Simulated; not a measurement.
# Cl3F2H3PTa: reaction (ligand exchange), part 2 of 4

Wanted: the energy profile along the reaction (ligand exchange), from relaxed end points and a band of images. Meant to form: Ta1–P7, H10–Cl2; to break: Ta1–Cl2, H10–P7. The start is a guess near the saddle point, from which both ends are pulled out.

RKS PBE/def2-SVP. The steps go on from the part before.

### 5 Pulling towards end B

Springs on the bonds that form and break draw the guess towards this end; the thresholds are loose.

Contents of input.yaml:

```yaml
crystal:
  periodic: [false, false, false]
  atoms:
    - { symbol: Ta, position_ang: [0.0, 0.0, 0.0] }
    - { symbol: Cl, position_ang: [2.82, 0.0, 0.0] }
    - { symbol: F, position_ang: [0.0, 0.0, 1.93] }
    - { symbol: Cl, position_ang: [0.0, 0.0, -2.47] }
    - { symbol: Cl, position_ang: [-1.235, 2.139, 0.0] }
    - { symbol: F, position_ang: [-0.965, -1.6714, 0.0] }
    - { symbol: P, position_ang: [0.8892, 2.3817, -1.2203] }
    - { symbol: H, position_ang: [2.0243, 2.1055, -2.0276] }
    - { symbol: H, position_ang: [-0.1481, 2.9153, -2.03] }
    - { symbol: H, position_ang: [2.2402, 1.3996, -0.7171] }
basis:
  gaussian: { orbitals: def2-SVP }
hamiltonian:
  xc: pbe
relax:
  f_tol: 0.15
  max_steps: 25
  restrain:
    - { distance: [0, 6], at: 2.52, k: 30.0 }
    - { distance: [9, 1], at: 1.37, k: 30.0 }
    - { distance: [0, 1], at: 3.67, k: 30.0 }
    - { distance: [9, 6], at: 2.62, k: 30.0 }
```

Started as:

```bash
dft run input.yaml --threads 4 --pin off --max-ram 5120MiB --backend cpu --events-out ev --progress --plain --runs-dir out
```

The program printed, shortened:

```text
Warning: RAYON_NUM_THREADS=4 ignored (pool sized by the plan → 4); use --threads N
[...]
Functional definition: PBE
[...]
1566 factors; their error is unknown
[...]
mean field -53851.37575724 eV, -1979.0015573050 hartree, gradient 2.5e-5 eV, S^2 0.000000; 4 other end points of the search recorded, 0 dependent functions left out
[...]
reference -53851.37581843 eV, -1979.0015595539 hartree; 50, 50 occupied and 97, 97 virtual orbitals, 1566 factors
[...]
relax step  16: F+E_penalty+E_count = -53855.38738784 eV  Δ(F+E_penalty+E_count) = -5.250e-2 eV  max|allowed force component| = 1.045e0 eV/Å  E_restraint = 0.01249501 eV  max|allowed force component, restraints' pulls added| = 3.214e-1 eV/Å  Δτ_max = 0.2000 Å  (38 SCF iters, accepted)
  distance Ta 0 - P 6 = 2.5346 Å
  distance H 9 - Cl 1 = 1.3456 Å
  distance Ta 0 - Cl 1 = 3.6703 Å
```

### 6 The output, continued: pulled along the bonds that form and break, towards end B

Output, continued:

```text
  distance H 9 - P 6 = 2.6250 Å
relax step  17: F+E_penalty+E_count = -53855.42108686 eV  Δ(F+E_penalty+E_count) = -3.370e-2 eV  max|allowed force component| = 8.826e-1 eV/Å  E_restraint = 0.01477393 eV  max|allowed force component, restraints' pulls added| = 2.263e-1 eV/Å  Δτ_max = 0.2000 Å  (37 SCF iters, accepted)
  distance Ta 0 - P 6 = 2.5308 Å
  distance H 9 - Cl 1 = 1.3407 Å
  distance Ta 0 - Cl 1 = 3.6726 Å
  distance H 9 - P 6 = 2.6183 Å
relax step  18: F+E_penalty+E_count = -53855.44343742 eV  Δ(F+E_penalty+E_count) = -2.235e-2 eV  max|allowed force component| = 8.548e-1 eV/Å  E_restraint = 0.01713072 eV  max|allowed force component, restraints' pulls added| = 5.220e-1 eV/Å  Δτ_max = 0.1996 Å  (37 SCF iters, accepted)
  distance Ta 0 - P 6 = 2.5347 Å
  distance H 9 - Cl 1 = 1.3396 Å
  distance Ta 0 - Cl 1 = 3.6710 Å
  distance H 9 - P 6 = 2.6189 Å
relax step  19: F+E_penalty+E_count = -53855.39997493 eV  Δ(F+E_penalty+E_count) = +4.346e-2 eV  max|allowed force component| = 1.615e0 eV/Å  E_restraint = 0.00634302 eV  max|allowed force component, restraints' pulls added| = 1.943e0 eV/Å  Δτ_max = 0.1929 Å  (36 SCF iters, rejected (line search))
  distance Ta 0 - P 6 = 2.5329 Å
  distance H 9 - Cl 1 = 1.3808 Å
  distance Ta 0 - Cl 1 = 3.6811 Å
  distance H 9 - P 6 = 2.6239 Å
relax step  20: F+E_penalty+E_count = -53855.46876197 eV  Δ(F+E_penalty+E_count) = -2.532e-2 eV  max|allowed force component| = 8.452e-1 eV/Å  E_restraint = 0.01634529 eV  max|allowed force component, restraints' pulls added| = 1.403e-1 eV/Å  Δτ_max = 0.0961 Å  (33 SCF iters, accepted)
  distance Ta 0 - P 6 = 2.5328 Å
  distance H 9 - Cl 1 = 1.3396 Å
[...]
  distance Ta 0 - Cl 1 = 3.6709 Å
  distance H 9 - P 6 = 2.6182 Å
these checks for a lower state are left out or cut short: starts, cluster_reference, orbital_swaps, neighbouring_geometries, increment
1566 factors; their error is unknown
mean field -53855.48998685 eV, -1979.1527524547 hartree, gradient 1.2e-5 eV, S^2 0.000000; 0 other end points of the search recorded, 0 dependent functions left out
the calculation of the forces begins
reference -53855.49004942 eV, -1979.1527547539 hartree; 50, 50 occupied and 97, 97 virtual orbitals, 1566 factors
relax step  21: F+E_penalty+E_count = -53855.48998685 eV  Δ(F+E_penalty+E_count) = -2.122e-2 eV  max|allowed force component| = 8.439e-1 eV/Å  E_restraint = 0.01712390 eV  max|allowed force component, restraints' pulls added| = 1.842e-1 eV/Å  Δτ_max = 0.0982 Å  (32 SCF iters, accepted)
  distance Ta 0 - P 6 = 2.5336 Å
  distance H 9 - Cl 1 = 1.3392 Å
  distance Ta 0 - Cl 1 = 3.6719 Å
  distance H 9 - P 6 = 2.6182 Å
these checks for a lower state are left out or cut short: starts, cluster_reference, orbital_swaps, neighbouring_geometries, increment
1566 factors; their error is unknown
mean field -53855.50314139 eV, -1979.1532358750 hartree, gradient 1.8e-5 eV, S^2 0.000000; 0 other end points of the search recorded, 0 dependent functions left out
the calculation of the forces begins
reference -53855.50320410 eV, -1979.1532381797 hartree; 50, 50 occupied and 97, 97 virtual orbitals, 1566 factors
relax step  22: F+E_penalty+E_count = -53855.50314139 eV  Δ(F+E_penalty+E_count) = -1.315e-2 eV  max|allowed force component| = 9.193e-1 eV/Å  E_restraint = 0.01375226 eV  max|allowed force component, restraints' pulls added| = 4.367e-1 eV/Å  Δτ_max = 0.1483 Å  (38 SCF iters, accepted)
  distance Ta 0 - P 6 = 2.5321 Å
  distance H 9 - Cl 1 = 1.3425 Å
  distance Ta 0 - Cl 1 = 3.6738 Å
  distance H 9 - P 6 = 2.6190 Å
these checks for a lower state are left out or cut short: starts, cluster_reference, orbital_swaps, neighbouring_geometries, increment
1566 factors; their error is unknown
mean field evaluation 224: about -53855.5127 eV, gradient 1.8e-5 eV
mean field -53855.51265686 eV, -1979.1535855621 hartree, gradient 1.8e-5 eV, S^2 0.000000; 0 other end points of the search recorded, 0 dependent functions left out
the calculation of the forces begins
reference -53855.51271945 eV, -1979.1535878622 hartree; 50, 50 occupied and 97, 97 virtual orbitals, 1566 factors
relax step  23: F+E_penalty+E_count = -53855.51265686 eV  Δ(F+E_penalty+E_count) = -9.515e-3 eV  max|allowed force component| = 1.108e0 eV/Å  E_restraint = 0.00872262 eV  max|allowed force component, restraints' pulls added| = 5.371e-1 eV/Å  Δτ_max = 0.1246 Å  (32 SCF iters, accepted)
  distance Ta 0 - P 6 = 2.5324 Å
  distance H 9 - Cl 1 = 1.3497 Å
  distance Ta 0 - Cl 1 = 3.6737 Å
  distance H 9 - P 6 = 2.6206 Å
these checks for a lower state are left out or cut short: starts, cluster_reference, orbital_swaps, neighbouring_geometries, increment
1566 factors; their error is unknown
mean field -53855.55369831 eV, -1979.1550938074 hartree, gradient 1.9e-5 eV, S^2 0.000000; 0 other end points of the search recorded, 0 dependent functions left out
the calculation of the forces begins
reference -53855.55376089 eV, -1979.1550961073 hartree; 50, 50 occupied and 97, 97 virtual orbitals, 1566 factors
relax step  24: F+E_penalty+E_count = -53855.55369831 eV  Δ(F+E_penalty+E_count) = -4.104e-2 eV  max|allowed force component| = 8.959e-1 eV/Å  E_restraint = 0.01329660 eV  max|allowed force component, restraints' pulls added| = 8.941e-2 eV/Å  Δτ_max = 0.2000 Å  (38 SCF iters, accepted)
  distance Ta 0 - P 6 = 2.5306 Å
  distance H 9 - Cl 1 = 1.3423 Å
  distance Ta 0 - Cl 1 = 3.6725 Å
  distance H 9 - P 6 = 2.6192 Å
1566 factors; their error is unknown
mean field -53855.55369831 eV, -1979.1550938074 hartree, gradient 1.9e-5 eV, S^2 0.000000; 1 other end points of the search recorded, 0 dependent functions left out
the calculation of the forces begins
reference -53855.55376089 eV, -1979.1550961073 hartree; 50, 50 occupied and 97, 97 virtual orbitals, 1566 factors
Total energy: -53855.55376089 eV, -1979.1550961073 hartree
Atom 0 at    -0.410309     0.490835    -0.365208 Å, force    -0.316367    -0.173824     0.113125 eV/Å
Atom 1 at     3.076668    -0.646291    -0.177676 Å, force     0.191420     0.889976    -0.022684 eV/Å
Atom 2 at     0.003741     1.330210     1.288456 Å, force     0.011822     0.012815    -0.067944 eV/Å
Atom 3 at    -0.348124    -0.420695    -2.512073 Å, force     0.012760    -0.017007    -0.005609 eV/Å
Atom 4 at    -2.559961     1.276923    -0.455317 Å, force     0.005436    -0.019797    -0.002546 eV/Å
Atom 5 at    -0.061712    -1.182319     0.406036 Å, force    -0.003944    -0.032878     0.015513 eV/Å
Atom 6 at     1.284246     2.193213    -1.161679 Å, force     0.271450     0.171998    -0.070826 eV/Å
Atom 7 at     0.961497     2.253999    -2.560468 Å, force    -0.049452     0.064193     0.082636 eV/Å
Atom 8 at     0.451197     3.289256    -0.732321 Å, force     0.044545     0.000455    -0.049921 eV/Å
Atom 9 at     3.228357     0.684570    -0.264749 Å, force    -0.167670    -0.895931     0.008257 eV/Å
Dipole moment:    -0.075970     0.366734    -0.151898 e Å
```

It took 2 min on 4 threads of Arm Neoverse N1, shared host; peak memory 0.25 GiB.

The steps of the relaxation:

| step | energy from step 1 (eV) | largest force component (eV/Å) |
| --- | --- | --- |
| 1 | 0.0000 | 2.1509 |
| 2 | -0.2145 | 3.4599 |
| 3 | -0.3875 | 4.5882 |
| 4 | -1.0299 | 3.9141 |
| 5 | -2.0032 | 2.8418 |
| 6 | -2.6661 | 2.1362 |
| 7 | -3.0829 | 1.1376 |
| 8 | -3.3581 | 0.8315 |
| 9 | -3.5151 | 0.8808 |
| 10 | -3.6338 | 1.0795 |
| 11 | -3.7385 | 1.0918 |
| 12 | -3.8290 | 1.0606 |
| 13 | -3.8978 | 1.0202 |
| 14 | -3.9181 | 1.4963 |
| 15 | -3.9591 | 1.0184 |
| 16 | -4.0116 | 1.0448 |
| 17 | -4.0453 | 0.8826 |
| 18 | -4.0677 | 0.8548 |
| 19x | -4.0242 | 1.6151 |
| 20 | -4.0930 | 0.8452 |
| 21 | -4.1142 | 0.8439 |
| 22 | -4.1274 | 0.9193 |
| 23 | -4.1369 | 1.1081 |
| 24 | -4.1779 | 0.8959 |

Step 1 is the start. 1 step was tried and not accepted (marked x). Energies and forces in the table leave out the springs, which the log lists apart; the run stops on the force with the springs' pull added.

After: Bond lengths: Ta1–F3 1.900 Å, Ta1–Cl4 2.333 Å, Ta1–Cl5 2.291 Å, Ta1–F6 1.875 Å, Ta1–P7 2.531 Å, P7–H8 1.437 Å, P7–H9 1.442 Å, Cl2–H10 1.342 Å. Angles: F3–Ta1–Cl4 165.4°, F3–Ta1–Cl5 95.0°, F3–Ta1–F6 89.8°, F3–Ta1–P7 80.3°, Cl4–Ta1–Cl5 97.1°, Cl4–Ta1–F6 91.4°, Cl4–Ta1–P7 87.4°, Cl5–Ta1–F6 119.8°, Cl5–Ta1–P7 112.7°, F6–Ta1–P7 127.2°, Ta1–P7–H8 100.6°, Ta1–P7–H9 91.8°, H8–P7–H9 97.4°.

Pairs that crossed the distance rule for bonds on the way: came closer Cl2–H10; moved apart Ta1–Cl2, Cl5–P7.

### 7 End point B

It starts where the restrained run ended.

Contents of input.yaml:

```yaml
crystal:
  periodic: [false, false, false]
  atoms:
    - { symbol: Ta, position_ang: [-0.410309, 0.490835, -0.365208] }
    - { symbol: Cl, position_ang: [3.076668, -0.646291, -0.177676] }
    - { symbol: F, position_ang: [0.003741, 1.33021, 1.288456] }
    - { symbol: Cl, position_ang: [-0.348124, -0.420695, -2.512073] }
    - { symbol: Cl, position_ang: [-2.559961, 1.276923, -0.455317] }
    - { symbol: F, position_ang: [-0.061712, -1.182319, 0.406036] }
    - { symbol: P, position_ang: [1.284246, 2.193213, -1.161679] }
    - { symbol: H, position_ang: [0.961497, 2.253999, -2.560468] }
    - { symbol: H, position_ang: [0.451197, 3.289256, -0.732321] }
    - { symbol: H, position_ang: [3.228357, 0.68457, -0.264749] }
basis:
  gaussian: { orbitals: def2-SVP }
hamiltonian:
  xc: pbe
relax:
  f_tol: 0.03
  max_steps: 50
```

Started as:

```bash
dft run input.yaml --threads 4 --pin off --max-ram 5120MiB --backend cpu --events-out ev --progress --plain --runs-dir out
```

The program printed, shortened:

```text
Warning: RAYON_NUM_THREADS=4 ignored (pool sized by the plan → 4); use --threads N
[...]
[... 1 set-up line as earlier in the session ...]
[...]
1566 factors; their error is unknown
[...]
mean field -53855.55374253 eV, -1979.1550954326 hartree, gradient 7.5e-5 eV, S^2 0.000000; 0 other end points of the search recorded, 0 dependent functions left out
[...]
reference -53855.55380534 eV, -1979.1550977409 hartree; 50, 50 occupied and 97, 97 virtual orbitals, 1566 factors
[...]
Atom 5 at    -0.057051    -1.108495     0.450678 Å, force    -0.002681     0.002734    -0.003382 eV/Å
Atom 6 at     1.273150     2.042850    -1.207646 Å, force    -0.001274     0.001846    -0.002981 eV/Å
Atom 7 at     0.796395     2.403128    -2.509622 Å, force     0.000570    -0.001559     0.002899 eV/Å
Atom 8 at     0.902513     3.243758    -0.515803 Å, force     0.001240     0.000894     0.000473 eV/Å
Atom 9 at     3.067892     0.554774    -0.552299 Å, force    -0.000772     0.001646     0.000016 eV/Å
Dipole moment:    -0.380118     0.443545    -0.238762 e Å
```

It took 60 s on 4 threads of Arm Neoverse N1, shared host; peak memory 0.23 GiB.

Relaxation path:

| step | energy from step 1 (eV) | largest force component (eV/Å) |
| --- | --- | --- |
| 1 | 0.0000 | 0.8959 |
| 2 | -0.0045 | 1.2887 |
| 3 | -0.0384 | 0.5240 |
| 4 | -0.0454 | 0.6543 |
| 5 | -0.0686 | 0.5153 |
| 6 | -0.0789 | 0.1796 |
| 7 | -0.0925 | 0.0634 |
| 8 | -0.0946 | 0.0167 |
| 9x | -0.0945 | 0.0380 |
| 10 | -0.0951 | 0.0204 |
| 11 | -0.0951 | 0.0558 |
| 12 | -0.0954 | 0.0074 |

Step 1 is the start. 1 step was tried and not accepted (marked x).

After: Bond lengths: Ta1–F3 1.894 Å, Ta1–Cl4 2.333 Å, Ta1–Cl5 2.294 Å, Ta1–F6 1.870 Å, Ta1–P7 2.542 Å, P7–H8 1.433 Å, P7–H9 1.435 Å, Cl2–H10 1.314 Å. Angles: F3–Ta1–Cl4 163.7°, F3–Ta1–Cl5 95.1°, F3–Ta1–F6 90.4°, F3–Ta1–P7 80.8°, Cl4–Ta1–Cl5 97.0°, Cl4–Ta1–F6 92.1°, Cl4–Ta1–P7 83.8°, Cl5–Ta1–F6 123.2°, Cl5–Ta1–P7 118.5°, F6–Ta1–P7 118.2°, Ta1–P7–H8 102.2°, Ta1–P7–H9 99.5°, H8–P7–H9 98.2°.

[end of part 2 of 4]
